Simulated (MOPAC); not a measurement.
**AM1 run of C2H3BClF (SMILES FB1CC1Cl)**

Wanted: a structure relaxation of C2H3BClF. 

The calculation is run with MOPAC 23.2.5.

## Step 1: Starting point

C2H3BClF has 8 atoms, charge 0, and is taken as a singlet. As SMILES, `FB1CC1Cl`. Geometry: relaxed at GFN2-xTB. The run starts from this shape.

Bond lengths: F1–B2 1.305 Å, B2–C3 1.528 Å, B2–C4 1.537 Å, C3–C4 1.551 Å, C4–Cl5 1.778 Å, C3–H6 1.081 Å, C3–H7 1.082 Å, C4–H8 1.082 Å. Some angles: F1–B2–C3 150.0°, F1–B2–C4 148.3°, C3–B2–C4 60.8°, B2–C3–C4 59.9°, B2–C4–C3 59.3°, B2–C4–Cl5 121.3°, C3–C4–Cl5 117.0°, B2–C3–H6 124.8°, B2–C3–H7 119.9°, C4–C3–H6 115.0°.

## Step 2: A structure relaxation at AM1

Contents of job.mop:

```
AM1 CYCLES=200 GNORM=0.2 AUX(PRECISION=9) THREADS=1
job C2H3BClF

F -1.798100 1 -0.759460 1 1.320910 1
B -0.752740 1 -0.438080 1 0.609030 1
C 0.682770 1 0.077110 1 0.524470 1
C -0.167790 1 -0.071030 1 -0.764160 1
Cl -0.637720 1 1.428190 1 -1.597210 1
H 1.564660 1 -0.546030 1 0.564670 1
H 0.913430 1 1.085860 1 0.841790 1
H 0.195500 1 -0.776550 1 -1.499510 1
```

Launch:

```
mopac job.mop
```

job.out:

```text
MOPAC v23.2.5
AM1 CALCULATION RESULTS
[...]
 *  GNORM      - EXIT WHEN GRADIENT NORM DROPS BELOW 0.200
[...]
           Empirical Formula: C2 H3 F B Cl  =     8 atoms
      MOLECULAR POINT GROUP   :   C1
[...]
 CYCLE:     1 TIME:   0.008 TIME LEFT:  2.00D  GRAD.:    91.090 HEAT: -51.24665
[...]
 CYCLE:    25 TIME:   0.000 TIME LEFT:  2.00D  GRAD.:     0.145 HEAT: -54.30562
[...]
     SCF FIELD WAS ACHIEVED
[...]
          FINAL HEAT OF FORMATION =        -54.30562 KCAL/MOL =    -227.21473 KJ/MOL
          COSMO AREA              =        115.07 SQUARE ANGSTROMS
          COSMO VOLUME            =        100.57 CUBIC ANGSTROMS
          GRADIENT NORM           =          0.14479          =       0.05119 PER ATOM
          IONIZATION POTENTIAL    =          9.788489 EV
          HOMO LUMO ENERGIES (EV) =         -9.788  0.845
          NO. OF FILLED LEVELS    =         14
          MOLECULAR WEIGHT        =         92.3071         POINT GROUP:  C1
[...]
                             CARTESIAN COORDINATES
   1    F       -1.767782558    -0.788771858     1.300518290
   2    B       -0.760774761    -0.391950546     0.612722515
   3    C        0.683680752     0.089795974     0.513380809
   4    C       -0.174509862    -0.023052819    -0.762784459
   5   Cl       -0.629267006     1.404850500    -1.597121728
   6    H        1.524920484    -0.612885674     0.607030868
   7    H        0.923002754     1.097107771     0.888664786
   8    H        0.090273946    -0.815743933    -1.479297027
           Empirical Formula: C2 H3 F B Cl  =     8 atoms
      MOLECULAR POINT GROUP   :   C1
[...]
              NET ATOMIC CHARGES AND DIPOLE CONTRIBUTIONS
  ATOM NO.   TYPE          CHARGE      No. of ELECS.   s-Pop       p-Pop
    1          F          -0.065173        7.0652     1.86811     5.19706
    2          B           0.313990        2.6860     1.10590     1.58011
    3          C          -0.310055        4.3101     1.25173     3.05833
    4          C          -0.262008        4.2620     1.26103     3.00098
    5         Cl          -0.067396        7.0674     1.98249     5.08491
    6          H           0.123342        0.8767     0.87666
    7          H           0.131772        0.8682     0.86823
    8          H           0.135527        0.8645     0.86447
 DIPOLE           X         Y         Z       TOTAL
 POINT-CHG.     0.358    -1.103     1.188     1.661
 HYBRID         0.224     0.063    -0.197     0.305
 SUM            0.582    -1.040     0.992     1.550
[...]
 * JOB ENDED NORMALLY *
[...]
```

Wall time 0.06 s (1 thread of Arm Neoverse V1, shared host).

The path in brief:

| step | energy from the first frame kept (eV) | largest force (eV/Å) |
| --- | --- | --- |
| 0 | 0.0000 | 2.1168 |
| 1 | -0.0359 | 3.9577 |
| 2 | -0.0709 | 1.6596 |
| 3 | -0.1008 | 0.7848 |
| 4 | -0.1072 | 0.7034 |
| 5 | -0.1144 | 0.2733 |
| 6 | -0.1208 | 0.3045 |
| 7 | -0.1262 | 0.2663 |
| 8 | -0.1281 | 0.1184 |
| 9 | -0.1289 | 0.0822 |
| 10 | -0.1295 | 0.1742 |
| 11 | -0.1305 | 0.1173 |
| 12 | -0.1315 | 0.1076 |
| 13 | -0.1320 | 0.0615 |
| 14 | -0.1322 | 0.0368 |
| 15 | -0.1324 | 0.0337 |
| 16 | -0.1325 | 0.0215 |
| 17 | -0.1326 | 0.0151 |
| 18 | -0.1326 | 0.0121 |
| 19 | -0.1326 | 0.0086 |
| 20 | -0.1326 | 0.0066 |
| 21 | -0.1326 | 0.0054 |
| 22 | -0.1326 | 0.0071 |
| 23 | -0.1326 | 0.0077 |
| 24 | -0.1326 | 0.0048 |

After the run. Bond lengths: F1–B2 1.282 Å, B2–C3 1.526 Å, B2–C4 1.540 Å, C3–C4 1.542 Å, C4–Cl5 1.715 Å, C3–H6 1.100 Å, C3–H7 1.101 Å, C4–H8 1.101 Å. Some angles: F1–B2–C3 151.2°, F1–B2–C4 148.4°, C3–B2–C4 60.4°, B2–C3–C4 60.3°, B2–C4–C3 59.4°, B2–C4–Cl5 122.2°, C3–C4–Cl5 119.3°, B2–C3–H6 121.1°, B2–C3–H7 118.2°, C4–C3–H6 116.7°.

## Step 3: Summary of results

Level: AM1.

| quantity | value |
| --- | --- |
| dipole moment | 1.55 D |
| HOMO energy | -9.79 eV |
| LUMO energy | 0.84 eV |
| HOMO–LUMO gap | 10.63 eV |
| heat of formation | -54.3 kcal/mol |

In words: At the final geometry: Bond lengths: F1–B2 1.282 Å, B2–C3 1.526 Å, B2–C4 1.540 Å, C3–C4 1.542 Å, C4–Cl5 1.715 Å, C3–H6 1.100 Å, C3–H7 1.101 Å, C4–H8 1.101 Å. Some angles: F1–B2–C3 151.2°, F1–B2–C4 148.4°, C3–B2–C4 60.4°, B2–C3–C4 60.3°, B2–C4–C3 59.4°, B2–C4–Cl5 122.2°, C3–C4–Cl5 119.3°, B2–C3–H6 121.1°, B2–C3–H7 118.2°, C4–C3–H6 116.7°. The optimisation took 24 steps and changed the energy by -0.133 eV.
